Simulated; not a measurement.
# Be2B3: a trial structure relaxed, part 2 of 2

The task: take a trial cell of Be2B3 to zero force and stress.

DFT PBE, scalar-relativistic, plane waves, PAW. Earlier steps stand in the parts before.

### 4 Relaxation on the finer mesh

The end of the coarse run is made exact in the group found at a tolerance of 0.06 Å and reduced to its primitive cell.

The input, input.yaml:

```yaml
crystal:
  lattice:
    - [3.4278124712, 0.0, 0.0]
    - [-1.7139062356, 2.9685726794, 0.0]
    - [0.0, 0.0, 4.4791849891]
  atoms:
    - { symbol: Be, position: [0.0, 0.0, 0.2357035487] }
    - { symbol: Be, position: [0.0, 0.0, 0.7642964513] }
    - { symbol: B, position: [0.5, 0.0, 0.5] }
    - { symbol: B, position: [0.0, 0.5, 0.5] }
    - { symbol: B, position: [0.5, 0.5, 0.5] }
basis:
  ecutwfc: 420
kpoints:
  mp_grid: { grid: [12, 12, 8] }
hamiltonian:
  xc: pbe
scf:
  occupations: { method: gaussian, width: 0.1 }
output:
  forces: true
  stress: true
  eigenvalues: true
relax:
  adjacent_minimum: "off"
  f_tol: 0.01
  max_steps: 80
  cell: { stress_tol: 0.05 }
```

Started as:

```sh
dft run input.yaml --threads 1 --pin off --max-ram 2048MiB --backend cpu --events-out ev --progress --plain --runs-dir out
```

The log of the run:

```text
Warning: RAYON_NUM_THREADS=1 ignored (pool sized by the plan → 1); use --threads N
Engine: dft, aarch64-unknown-linux-gnu
Pseudopotentials: kind: paw
Pseudopotential: Be, paw, valence charge 2, recommended cutoff 420 eV (normal), Be.paw
Pseudopotential: B, paw, valence charge 3, recommended cutoff 420 eV (normal), B.paw
Functional definition: PBE
  parameter kappa = 0.804
  parameter beta = 0.06672455060314922
  exchange = pbe_x(kappa = kappa, mu = beta*pi^2/3)
  correlation = pbe_c(beta = beta)
Crystal: 5 atoms, lattice volume = 45.579 Å³
Basis set: ecut = 420 eV, 891 PW (Γ), exchange–correlation on 48×48×60 points (8 copies of the dense FFT grid, shifted against one another)
Bands: 12, of which v1, the nominal top of the filled ones, is band 7 counted from 1 (6 counted from 0)
Symmetry: 24 space group operations
Space group: P6/mmm (ITA 191), of the structure as read, at distance tolerance 3.6e-5 Å
k-points: 95 of 1152
Non-local potential: Be, projectors of the file, l = 0: 2, l = 1: 2, l = 2: 1
Non-local potential: B, projectors of the file, l = 0: 2, l = 1: 2, l = 2: 1
PAW form: soft (Blöchl's): semilocal exchange-correlation on the pseudo side does not see the compensation charge
PAW one-centre angular grid: Be, 110 points (default); XC on 64 Gauss nodes
PAW one-centre angular grid: B, 110 points (default); XC on 64 Gauss nodes
Initial density: superposition of atomic densities (neutral atoms: chi_scale 0, normalization atom), corrected by the library's trained network
Initial wavefunctions: pseudopotential atomic-orbital guess
Functional: x = pbe(κ = 0.804, μ = 0.2195149727645171), c = pbe(β = 0.06672455060314922)
SCF iter   1: F=—  HF=-651.039375 eV  |F-HF|=—  |Δ(HF+E_count)|=         —  Δρ=1.71e-2  dr2=3.56e-1  ethr=1.77e-3  ⟨swp⟩=6.2  Hψ=8161  notcnv=0
preconditioner: auto → none  [metal: Δε(μ)=0.071 eV  Ē_g=11.054 eV  σ=0.100 eV  W_gap=0.39  n_scr=8 (ndim 8)  ℏωp=19.8 eV  f_vac=0.000  D(μ)=0.46/eV (n_scr^D=0)  sad-step TF]
SCF iter   2: F=—  HF=-650.963300 eV  |F-HF|=—  |Δ(HF+E_count)|=   7.61e-2  Δρ=1.02e-2  dr2=1.36e-1  ethr=1.77e-3  ⟨swp⟩=1.1  Hψ=1911  notcnv=0  defer=8
SCF iter   3: F=—  HF=-650.919298 eV  |F-HF|=—  |Δ(HF+E_count)|=   4.40e-2  Δρ=1.72e-3  dr2=2.59e-3  ethr=1.04e-3  ⟨swp⟩=2.3  Hψ=1918  notcnv=0  defer=92
SCF iter   4: F=—  HF=-650.918684 eV  |F-HF|=—  |Δ(HF+E_count)|=   6.14e-4  Δρ=2.79e-4  dr2=7.27e-5  ethr=1.99e-5  ⟨swp⟩=1.8  Hψ=2148  notcnv=0  defer=100
SCF iter   5: F=—  HF=-650.918801 eV  |F-HF|=—  |Δ(HF+E_count)|=   1.17e-4  Δρ=5.84e-5  dr2=2.59e-6  ethr=5.59e-7  ⟨swp⟩=2.2  Hψ=1381  notcnv=0  defer=100
SCF iter   6: F=-650.918801 eV  HF=-650.918801 eV  |F-HF|=5.57e-8  |Δ(HF+E_count)|=   1.74e-7  Δρ=9.61e-6  dr2=8.75e-8  ethr=7.69e-10  ⟨swp⟩=8.6  Hψ=6772  notcnv=0
SCF 1 converged in 6 iterations: F = -650.918801 eV  dr2 = 8.75e-8
relax step   1: F+E_penalty+E_count = -650.91880101 eV  Δ(F+E_penalty+E_count) = +0.000e0 eV  max|allowed force component| = 2.505e-1 eV/Å  Δτ_max = 0.0000 Å  P = -0.517 GPa  Ω = 45.579 Å³  (6 SCF iters, dr2 threshold 1.00e-7 eV, accepted)
Crystal: 5 atoms, lattice volume = 45.645 Å³
Initial density: handed on by an earlier stage of this run
Initial wavefunctions: those handed on with the density
iter 1 solved again at ethr=9.59e-6 eV; its pass at ethr=3.10e-3 eV (dr2=1.25e-3 eV) is discarded
SCF iter   1: F=—  HF=-650.930166 eV  |F-HF|=—  |Δ(HF+E_count)|=         —  Δρ=1.63e-3  dr2=1.54e-3  ethr=9.59e-6  ⟨swp⟩=2.1  Hψ=8403  notcnv=0
preconditioner: auto → none  [metal: Δε(μ)=0.060 eV  Ē_g=11.177 eV  σ=0.100 eV  W_gap=0.32  n_scr=8 (ndim 8)  ℏωp=19.8 eV  f_vac=0.000  D(μ)=0.71/eV (n_scr^D=2)]
SCF iter   2: F=—  HF=-650.929632 eV  |F-HF|=—  |Δ(HF+E_count)|=   5.34e-4  Δρ=5.72e-4  dr2=1.74e-4  ethr=9.59e-6  ⟨swp⟩=2.4  Hψ=1759  notcnv=0
SCF iter   3: F=—  HF=-650.929770 eV  |F-HF|=—  |Δ(HF+E_count)|=   1.38e-4  Δρ=2.10e-4  dr2=1.97e-5  ethr=1.34e-6  ⟨swp⟩=2.3  Hψ=1424  notcnv=0
SCF iter   4: F=—  HF=-650.929766 eV  |F-HF|=—  |Δ(HF+E_count)|=   3.77e-6  Δρ=5.68e-5  dr2=7.95e-7  ethr=1.51e-7  ⟨swp⟩=2.8  Hψ=1898  notcnv=0
SCF iter   5: F=-650.929767 eV  HF=-650.929767 eV  |F-HF|=5.41e-9  |Δ(HF+E_count)|=   2.69e-7  Δρ=4.43e-6  dr2=4.94e-9  ethr=3.85e-9  ⟨swp⟩=5.6  Hψ=5486  notcnv=0
SCF 2 converged in 5 iterations: F = -650.929767 eV  dr2 = 4.94e-9
relax step   2: F+E_penalty+E_count = -650.92976668 eV  Δ(F+E_penalty+E_count) = -1.097e-2 eV  max|allowed force component| = 1.277e-1 eV/Å  Δτ_max = 0.0093 Å  P = +0.124 GPa  Ω = 45.645 Å³  energy of the carried Pulay correction = -7.972e-5 eV  (5 SCF iters, dr2 threshold 5.00e-7 eV, accepted)
Crystal: 5 atoms, lattice volume = 46.012 Å³
Basis set: ecut = 420 eV, 903 PW (Γ), exchange–correlation on 48×48×60 points (8 copies of the dense FFT grid, shifted against one another)
iter 1 solved again at ethr=7.99e-6 eV; its pass at ethr=3.10e-3 eV (dr2=1.04e-3 eV) is discarded
SCF iter   1: F=—  HF=-650.933607 eV  |F-HF|=—  |Δ(HF+E_count)|=         —  Δρ=1.47e-3  dr2=1.18e-3  ethr=7.99e-6  ⟨swp⟩=2.1  Hψ=8593  notcnv=0
preconditioner: auto → none  [metal: Δε(μ)=0.082 eV  Ē_g=11.128 eV  σ=0.100 eV  W_gap=0.40  n_scr=8 (ndim 8)  ℏωp=19.7 eV  f_vac=0.000  D(μ)=0.58/eV (n_scr^D=2)]
SCF iter   2: F=—  HF=-650.933206 eV  |F-HF|=—  |Δ(HF+E_count)|=   4.01e-4  Δρ=5.24e-4  dr2=1.23e-4  ethr=7.99e-6  ⟨swp⟩=2.7  Hψ=1790  notcnv=0
SCF iter   3: F=—  HF=-650.933403 eV  |F-HF|=—  |Δ(HF+E_count)|=   1.97e-4  Δρ=1.67e-4  dr2=2.10e-5  ethr=9.50e-7  ⟨swp⟩=2.4  Hψ=1548  notcnv=0
SCF iter   4: F=—  HF=-650.933398 eV  |F-HF|=—  |Δ(HF+E_count)|=   4.50e-6  Δρ=6.16e-5  dr2=1.24e-6  ethr=1.62e-7  ⟨swp⟩=2.4  Hψ=1645  notcnv=0
SCF iter   5: F=-650.933399 eV  HF=-650.933399 eV  |F-HF|=1.53e-8  |Δ(HF+E_count)|=   2.79e-7  Δρ=7.38e-6  dr2=1.32e-8  ethr=3.85e-9  ⟨swp⟩=5.5  Hψ=5537  notcnv=0
SCF 3 converged in 5 iterations: F = -650.933399 eV  dr2 = 1.32e-8
relax step   3: F+E_penalty+E_count = -650.93339865 eV  Δ(F+E_penalty+E_count) = -3.632e-3 eV  max|allowed force component| = 7.925e-3 eV/Å  Δτ_max = 0.0092 Å  P = -0.014 GPa  Ω = 46.012 Å³  energy of the carried Pulay correction = -5.243e-4 eV  (5 SCF iters, dr2 threshold 5.00e-7 eV, accepted)
Crystal: 5 atoms, lattice volume = 45.981 Å³
iter 1 solved again at ethr=7.10e-8 eV; its pass at ethr=3.10e-3 eV (dr2=9.23e-6 eV) is discarded
SCF iter   1: F=—  HF=-650.933237 eV  |F-HF|=—  |Δ(HF+E_count)|=         —  Δρ=1.22e-4  dr2=9.89e-6  ethr=7.10e-8  ⟨swp⟩=2.1  Hψ=8094  notcnv=0
preconditioner: auto → none  [metal: Δε(μ)=0.084 eV  Ē_g=11.126 eV  σ=0.100 eV  W_gap=0.42  n_scr=8 (ndim 8)  ℏωp=19.7 eV  f_vac=0.000  D(μ)=0.58/eV (n_scr^D=2)]
SCF iter   2: F=—  HF=-650.933449 eV  |F-HF|=—  |Δ(HF+E_count)|=   2.12e-4  Δρ=4.01e-5  dr2=1.27e-6  ethr=7.10e-8  ⟨swp⟩=2.6  Hψ=1535  notcnv=0
SCF iter   3: F=—  HF=-650.933449 eV  |F-HF|=—  |Δ(HF+E_count)|=   1.99e-7  Δρ=2.21e-5  dr2=2.37e-7  ethr=9.75e-9  ⟨swp⟩=2.6  Hψ=1674  notcnv=0
SCF iter   4: F=-650.933449 eV  HF=-650.933449 eV  |F-HF|=2.51e-10  |Δ(HF+E_count)|=   1.73e-8  Δρ=2.37e-6  dr2=2.14e-9  ethr=2.67e-10  ⟨swp⟩=3.4  Hψ=4053  notcnv=0
SCF 4 converged in 4 iterations: F = -650.933449 eV  dr2 = 2.14e-9
relax step   4: F+E_penalty+E_count = -650.93344868 eV  Δ(F+E_penalty+E_count) = -5.003e-5 eV  max|allowed force component| = 7.590e-3 eV/Å  Δτ_max = 0.0007 Å  P = +0.003 GPa  Ω = 45.981 Å³  energy of the carried Pulay correction = -4.865e-4 eV  (4 SCF iters, dr2 threshold 3.47e-8 eV, accepted)
Basis set: ecut = 420 eV, 903 PW (Γ), exchange–correlation on 48×48×64 points (8 copies of the dense FFT grid, shifted against one another)
Initial wavefunctions: pseudopotential atomic-orbital guess (no wavefunctions were taken with the density)
iter 1 solved again at ethr=1.21e-6 eV; its pass at ethr=3.10e-3 eV (dr2=1.57e-4 eV) is discarded
SCF iter   1: F=—  HF=-650.933970 eV  |F-HF|=—  |Δ(HF+E_count)|=         —  Δρ=5.42e-5  dr2=1.42e-7  ethr=1.21e-6  ⟨swp⟩=3.1  Hψ=11056  notcnv=0
eigensolver tolerance schedule: the retry pair's looser diagonalisation over-reported the residual by 1100.94 of it (diagonalisation noise at 0.75 of the residual, at the tolerance the schedule requests for it); recorded, not acted on — ethr = c·dr2/N_el stays at c = 1.0e-1
preconditioner: auto → none  [metal: Δε(μ)=0.085 eV  Ē_g=11.126 eV  σ=0.100 eV  W_gap=0.42  n_scr=8 (ndim 8)  ℏωp=19.7 eV  f_vac=0.000  D(μ)=0.59/eV (n_scr^D=2)]
SCF iter   2: F=—  HF=-650.933992 eV  |F-HF|=—  |Δ(HF+E_count)|=   2.22e-5  Δρ=2.80e-5  dr2=3.76e-8  ethr=1.09e-9  ⟨swp⟩=2.6  Hψ=1882  notcnv=0
SCF iter   3: F=—  HF=-650.933992 eV  |F-HF|=—  |Δ(HF+E_count)|=   5.19e-7  Δρ=1.85e-6  dr2=1.97e-9  ethr=2.89e-10  ⟨swp⟩=2.0  Hψ=1761  notcnv=0
SCF iter   4: F=—  HF=-650.933992 eV  |F-HF|=—  |Δ(HF+E_count)|=  6.75e-11  Δρ=4.77e-7  dr2=1.45e-10  ethr=1.52e-11  ⟨swp⟩=2.5  Hψ=1475  notcnv=0
SCF iter   5: F=-650.933992 eV  HF=-650.933992 eV  |F-HF|=1.43e-11  |Δ(HF+E_count)|=  2.50e-12  Δρ=2.97e-7  dr2=4.48e-11  ethr=1.00e-12  ⟨swp⟩=5.9  Hψ=4990  notcnv=0
SCF 5 converged in 5 iterations: F = -650.933992 eV  dr2 = 4.48e-11
relax step   5: F+E_penalty+E_count = -650.93399242 eV  Δ(F+E_penalty+E_count) = -5.437e-4 eV  max|allowed force component| = 7.635e-3 eV/Å  Δτ_max = 0.0000 Å  P = +0.017 GPa  Ω = 45.981 Å³  stress off target by 7.25e-2 GPa  SCF on the basis re-selected at this cell (its energy is not comparable with the rows above)  (5 SCF iters)
basis re-selected at this cell: Δ(F+E_penalty+E_count) = -5.437e-4 eV, ΔP = +0.014 GPa vs the last step (what re-selecting the basis moved, of the pressure what is left beyond the Pulay correction that the steps carried, after the strain that the cell walked since its last selection, with what the two solves' SCF thresholds leave and, on support functions, any second-order correction that the steps lacked; it is no measure of the basis error at this ecutwfc). The dense FFT grid was sized anew with the basis: this SCF ran on 24×24×32 points, the steps before it on 24×24×30, so part of this shift can come from that change (see relax.cell in the input reference). This SCF's stress stands 7.25e-2 GPa from its target on what of the cell is left free (relax.cell.stress_tol is 5.00e-2 GPa) and its largest allowed force component is 7.63e-3 eV/Å (relax.f_tol is 1.00e-2 eV/Å): not within both, so this SCF does not close the relaxation
Crystal: 5 atoms, lattice volume = 45.997 Å³
iter 1 solved again at ethr=1.31e-8 eV; its pass at ethr=3.10e-3 eV (dr2=1.71e-6 eV) is discarded
SCF iter   1: F=—  HF=-650.933963 eV  |F-HF|=—  |Δ(HF+E_count)|=         —  Δρ=5.45e-5  dr2=1.79e-6  ethr=1.31e-8  ⟨swp⟩=2.1  Hψ=8065  notcnv=0
preconditioner: auto → none  [metal: Δε(μ)=0.083 eV  Ē_g=11.126 eV  σ=0.100 eV  W_gap=0.41  n_scr=8 (ndim 8)  ℏωp=19.7 eV  f_vac=0.000  D(μ)=0.59/eV (n_scr^D=2)]
SCF iter   2: F=—  HF=-650.933982 eV  |F-HF|=—  |Δ(HF+E_count)|=   1.90e-5  Δρ=1.97e-5  dr2=2.47e-7  ethr=1.31e-8  ⟨swp⟩=1.8  Hψ=1259  notcnv=0
SCF iter   3: F=—  HF=-650.933982 eV  |F-HF|=—  |Δ(HF+E_count)|=   2.28e-8  Δρ=8.87e-6  dr2=4.75e-8  ethr=1.90e-9  ⟨swp⟩=2.6  Hψ=1635  notcnv=0
SCF iter   4: F=-650.933982 eV  HF=-650.933982 eV  |F-HF|=6.48e-12  |Δ(HF+E_count)|=   6.13e-9  Δρ=1.26e-6  dr2=6.89e-10  ethr=1.01e-10  ⟨swp⟩=4.8  Hψ=3455  notcnv=0
SCF 6 converged in 4 iterations: F = -650.933982 eV  dr2 = 6.89e-10
relax step   6: F+E_penalty+E_count = -650.93398190 eV  Δ(F+E_penalty+E_count) = +1.051e-5 eV  max|allowed force component| = 2.984e-5 eV/Å  Δτ_max = 0.0003 Å  P = +0.001 GPa  Ω = 45.997 Å³  energy of the carried Pulay correction = -1.781e-5 eV  (4 SCF iters, dr2 threshold 1.31e-8 eV, accepted)
iter 1 solved again at ethr=1.20e-6 eV; its pass at ethr=3.10e-3 eV (dr2=1.56e-4 eV) is discarded
SCF iter   1: F=—  HF=-650.933982 eV  |F-HF|=—  |Δ(HF+E_count)|=         —  Δρ=3.37e-6  dr2=5.55e-9  ethr=1.20e-6  ⟨swp⟩=3.1  Hψ=11035  notcnv=0
eigensolver tolerance schedule: the retry pair's looser diagonalisation over-reported the residual by 28051.51 of it (diagonalisation noise at an unbounded share of the residual, at the tolerance the schedule requests for it); recorded, not acted on — ethr = c·dr2/N_el stays at c = 1.0e-1
SCF iter   2: F=—  HF=-650.934002 eV  |F-HF|=—  |Δ(HF+E_count)|=   1.95e-5  Δρ=2.11e-6  dr2=4.01e-9  ethr=4.27e-11  ⟨swp⟩=3.3  Hψ=2408  notcnv=0
SCF iter   3: F=—  HF=-650.934002 eV  |F-HF|=—  |Δ(HF+E_count)|=  9.13e-10  Δρ=1.08e-6  dr2=4.85e-10  ethr=3.09e-11  ⟨swp⟩=1.5  Hψ=1306  notcnv=0
SCF iter   4: F=-650.934002 eV  HF=-650.934002 eV  |F-HF|=3.50e-11  |Δ(HF+E_count)|=  1.93e-10  Δρ=2.67e-7  dr2=9.27e-12  ethr=1.00e-12  ⟨swp⟩=4.2  Hψ=5470  notcnv=0
SCF 7 converged in 4 iterations: F = -650.934002 eV  dr2 = 9.27e-12
relax step   7: F+E_penalty+E_count = -650.93400160 eV  Δ(F+E_penalty+E_count) = -1.969e-5 eV  max|allowed force component| = 4.030e-5 eV/Å  Δτ_max = 0.0000 Å  P = +0.002 GPa  Ω = 45.997 Å³  stress off target by 3.77e-3 GPa  SCF on the basis re-selected at this cell (its energy is not comparable with the rows above)  (4 SCF iters)
basis re-selected at this cell: Δ(F+E_penalty+E_count) = -1.969e-5 eV, ΔP = +0.000 GPa vs the last step (what re-selecting the basis moved, of the pressure what is left beyond the Pulay correction that the steps carried, after the strain that the cell walked since its last selection, with what the two solves' SCF thresholds leave and, on support functions, any second-order correction that the steps lacked; it is no measure of the basis error at this ecutwfc). This SCF's stress stands 3.77e-3 GPa from its target on what of the cell is left free (relax.cell.stress_tol is 5.00e-2 GPa) and its largest allowed force component is 4.03e-5 eV/Å (relax.f_tol is 1.00e-2 eV/Å): within both
SCF converged after 4 iterations
Free energy (F): -650.934002 eV
Harris-Foulkes:  -650.934002 eV  (|F-HF|=3.50e-11)
Internal energy: -650.931074 eV  (E = F + TS)
E sigma→0 (E₀):  -650.932538 eV
Entropy (-TS):   -0.002927 eV (-0.585 meV/atom)
Fermi energy:    6.858474 eV
--- Per-component energies (eV) ---
  E_band       = 0.750931
  E_kinetic    = 188.361566
  E_local      = -230.393869  (includes V_loc(G=0)·N_el)
  E_nonlocal   = 43.090339
  E_hartree    = 82.501453
  E_xc         = -134.643247
  E_vxc        = -154.337651  (∫ρ·V_xc dr)
  E_paw        = -355.049478  (= ΣΔE_a)
  E_vpaw       = -10.972352  (= ΣTr[D̂ρ^β])
  E_aug_tail   = -0.000012  (compensation charges beyond the density's cutoff)
  E_ewald      = -244.797825
  E_smearing   = -0.002927  (= −TS)
  E_closure    = 0.000000  (closes the sum)
  Σ components = -650.934002   (vs F -650.934002, Δ=0.00e0)
--- Forces (eV/Å), atoms counted from 1 ---
  atom   1  Be    -0.00000000    -0.00000000     0.00004030
  atom   2  Be     0.00000000     0.00000000    -0.00004030
  atom   3  B      0.00000000    -0.00000000     0.00000000
  atom   4  B      0.00000000    -0.00000000     0.00000000
  atom   5  B     -0.00000000     0.00000000     0.00000000
  max |Σ_I F_I| component: 4.63e-18 eV/Å
--- Stress (GPa, compression-positive) ---
        0.000585       0.000000      -0.000000
       -0.000000       0.000585      -0.000000
       -0.000000      -0.000000       0.003767
  P = ⅓ Tr σ = 0.0016 GPa (0.016 kbar)
--- Band table (eV; the first three rows and the last of 95) ---
  k-point 0: bands = ["-8.6243", "-1.0965", "-0.2220", "2.0682", "2.0682", "3.5571", "9.0646", "9.0646", "10.3233", "12.4930", "12.4930", "13.5491"]
  k-point 1: bands = ["-8.6112", "-1.0950", "-0.4490", "2.0805", "2.0805", "3.9714", "9.0850", "9.0850", "10.3190", "12.4373", "12.4373", "13.0334"]
  k-point 2: bands = ["-8.5789", "-1.0920", "-0.8890", "2.1106", "2.1106", "4.9399", "9.1362", "9.1362", "10.2996", "12.2992", "12.2992", "12.3029"]
  k-point 94: bands = ["-4.8322", "-4.8322", "-3.7204", "2.8231", "2.8231", "4.8635", "6.3724", "6.3724", "10.2472", "14.0215", "14.0215", "15.4477"]
--- Relaxed structure (5 steps of the walk, 5 accepted, 2 SCFs on fresh bases) ---
  F+E_penalty+E_count = -650.93400160 eV   max|allowed force component| = 4.030e-5 eV/Å   (the final SCF, on the basis selected at the relaxed cell)
  cell:  # Å, volume = 45.9970 Å³
    - [3.4083969402782026, 2.4637134744041707e-33, 0.0]
    - [-1.7041984701391013, 2.951758336462076, 0.0]
    - [0.0, 0.0, 4.57192178798459]
  atoms:
    - { symbol: Be, position: [4.8459932155498646e-36, -2.1744034174921116e-35, 0.23150070858022556] }
    - { symbol: Be, position: [-3.069587342053873e-36, -1.182659201433165e-37, 0.7684992914197742] }
    - { symbol: B, position: [0.49999999999999994, 5.879505744267739e-36, 0.5] }
    - { symbol: B, position: [2.7755575615628914e-17, 0.5, 0.5] }
    - { symbol: B, position: [0.5, 0.5, 0.5] }
```

Run time: 20 s. Hardware: 1 thread of Arm Neoverse V2, shared host; peak memory 0.34 GiB.

Relaxation path:

```
step  E - E(step 1) (eV/cell)  largest force component (eV/Å)  pressure (GPa)  volume (Å³)
   1                   0.0000                          0.2505           -0.52        45.58
   2                  -0.0110                          0.1277            0.12        45.64
   3                  -0.0146                          0.0079           -0.01        46.01
   4                  -0.0146                          0.0076            0.00        45.98
   5                  -0.0152                          0.0076            0.02        45.98
   6                  -0.0152                          0.0000            0.00        46.00
   7                  -0.0152                          0.0000            0.00        46.00
```

Step 1 is the start. Steps 5, 7 each repeat the geometry before them on a plane-wave basis chosen anew, so the energy can jump there without any move.

|  | before | after | change |
| --- | --- | --- | --- |
| a (Å) | 3.428 | 3.408 | -0.6 % |
| b (Å) | 3.428 | 3.408 | -0.6 % |
| c (Å) | 4.479 | 4.572 | +2.1 % |
| volume (Å³/atom) | 9.12 | 9.20 | +0.9 % |
| shortest distance (Å) | 1.714 | 1.704 | -0.6 % |
| space group (0.01 Å) | P6/mmm | P6/mmm | same |

Forces and stress were held to the start's 24 operations: a distortion of lower symmetry was not tested.

### 5 Variant: mp_grid.grid [15, 15, 10], occupations.width 0.005

The input, input.yaml:

```yaml
crystal:
  lattice:
    - [3.4083969403, 0.0, 0.0]
    - [-1.7041984701, 2.9517583365, 0.0]
    - [0.0, 0.0, 4.571921788]
  atoms:
    - { symbol: Be, position: [0.0, 0.0, 0.2315007086] }
    - { symbol: Be, position: [0.0, 0.0, 0.7684992914] }
    - { symbol: B, position: [0.5, 0.0, 0.5] }
    - { symbol: B, position: [0.0, 0.5, 0.5] }
    - { symbol: B, position: [0.5, 0.5, 0.5] }
basis:
  ecutwfc: 420
kpoints:
  mp_grid: { grid: [15, 15, 10] }
hamiltonian:
  xc: pbe
scf:
  occupations: { method: gaussian, width: 0.005 }
output:
  forces: true
  eigenvalues: true
  stress: true
```

Started as:

```sh
dft run input.yaml --threads 1 --pin off --max-ram 2048MiB --backend cpu --events-out ev --progress --plain --runs-dir out
```

The log of the run (excerpt; [...] marks lines left out):

```text
Warning: RAYON_NUM_THREADS=1 ignored (pool sized by the plan → 1); use --threads N
[...]
[... 4 set-up lines as earlier in the session ...]
[...]
Crystal: 5 atoms, lattice volume = 45.997 Å³
Basis set: ecut = 420 eV, 903 PW (Γ), exchange–correlation on 48×48×64 points (8 copies of the dense FFT grid, shifted against one another)
Bands: 12, of which v1, the nominal top of the filled ones, is band 7 counted from 1 (6 counted from 0)
[... 2 set-up lines as earlier in the session ...]
k-points: 162 of 2250
[...]
SCF iter   1: F=—  HF=-651.023949 eV  |F-HF|=—  |Δ(HF+E_count)|=         —  Δρ=1.59e-2  dr2=3.21e-1  ethr=1.77e-3  ⟨swp⟩=6.7  Hψ=14565  notcnv=0
[...]
SCF iter   6: F=-650.922696 eV  HF=-650.922696 eV  |F-HF|=1.69e-8  |Δ(HF+E_count)|=   2.88e-7  Δρ=9.05e-6  dr2=2.73e-8  ethr=7.69e-10  ⟨swp⟩=10.2  Hψ=10865  notcnv=0
[...]
SCF converged after 6 iterations
Free energy (F): -650.922696 eV
[...]
E sigma→0 (E₀):  -650.922688 eV
Entropy (-TS):   -0.000017 eV (-0.003 meV/atom)
Fermi energy:    6.799629 eV
[...]
--- Forces (eV/Å), atoms counted from 1 ---
  atom   1  Be     0.00000000    -0.00000000    -0.01048305
  atom   2  Be     0.00000000     0.00000000     0.01048305
  atom   3  B     -0.00000000     0.00000000     0.00000000
  atom   4  B      0.00000000     0.00000000     0.00000000
  atom   5  B      0.00000000     0.00000000     0.00000000
[...]
--- Stress (GPa, compression-positive) ---
        0.136176       0.000000      -0.000000
        0.000000       0.136176       0.000000
       -0.000000       0.000000      -0.190573
  P = ⅓ Tr σ = 0.0273 GPa (0.273 kbar)
--- Band table (eV; the first three rows and the last of 162) ---
  k-point 0: bands = ["-8.6325", "-1.1078", "-0.2253", "2.0595", "2.0595", "3.5648", "9.0574", "9.0574", "10.3151", "12.4878", "12.4878", "13.5504"]
[...]
```

Wall time 4.5 s (1 thread of Arm Neoverse V2, shared host); peak memory 0.35 GiB.

```
    run     ending        energy change  pressure (GPa)  gap (eV)  force (eV/Å)  cycles   time
 step 4  converged                    0             0.0      0.00          0.00       -   20 s
variant  converged  +2.0 meV/atom (σ→0)             0.0      0.00          0.01       6  4.5 s
```

Changing the k-point mesh and smearing moves the energy by +2.0 meV/atom (σ→0 values). More than one kind of setting changed, and this run alone doesn't tell their shares apart.

### 6 Results

What follows sums up all 2 parts. Changes of volume or cell count from the first structure of part 1.

```
                              quantity                                                                       value
symmetry at the end (tolerance 0.05 Å)                                                space group P6/mmm (No. 191)
                     conventional cell  a = 3.408 Å, b = 3.408 Å, c = 4.572 Å, α = 90.00°, β = 90.00°, γ = 120.00°
                                volume                                                                9.20 Å³/atom
              energy over the elements                                                               +0.47 eV/atom
                       gap on the mesh                                                                none (metal)
```

What this shows: The space group P6/mmm (No. 191) is kept, and the volume per atom grows by 45.3 % from the first guess. The formation energy is positive, so the separate elements lie lower. No finished test with a distortion of lower symmetry is shown, so the end may be a saddle point.
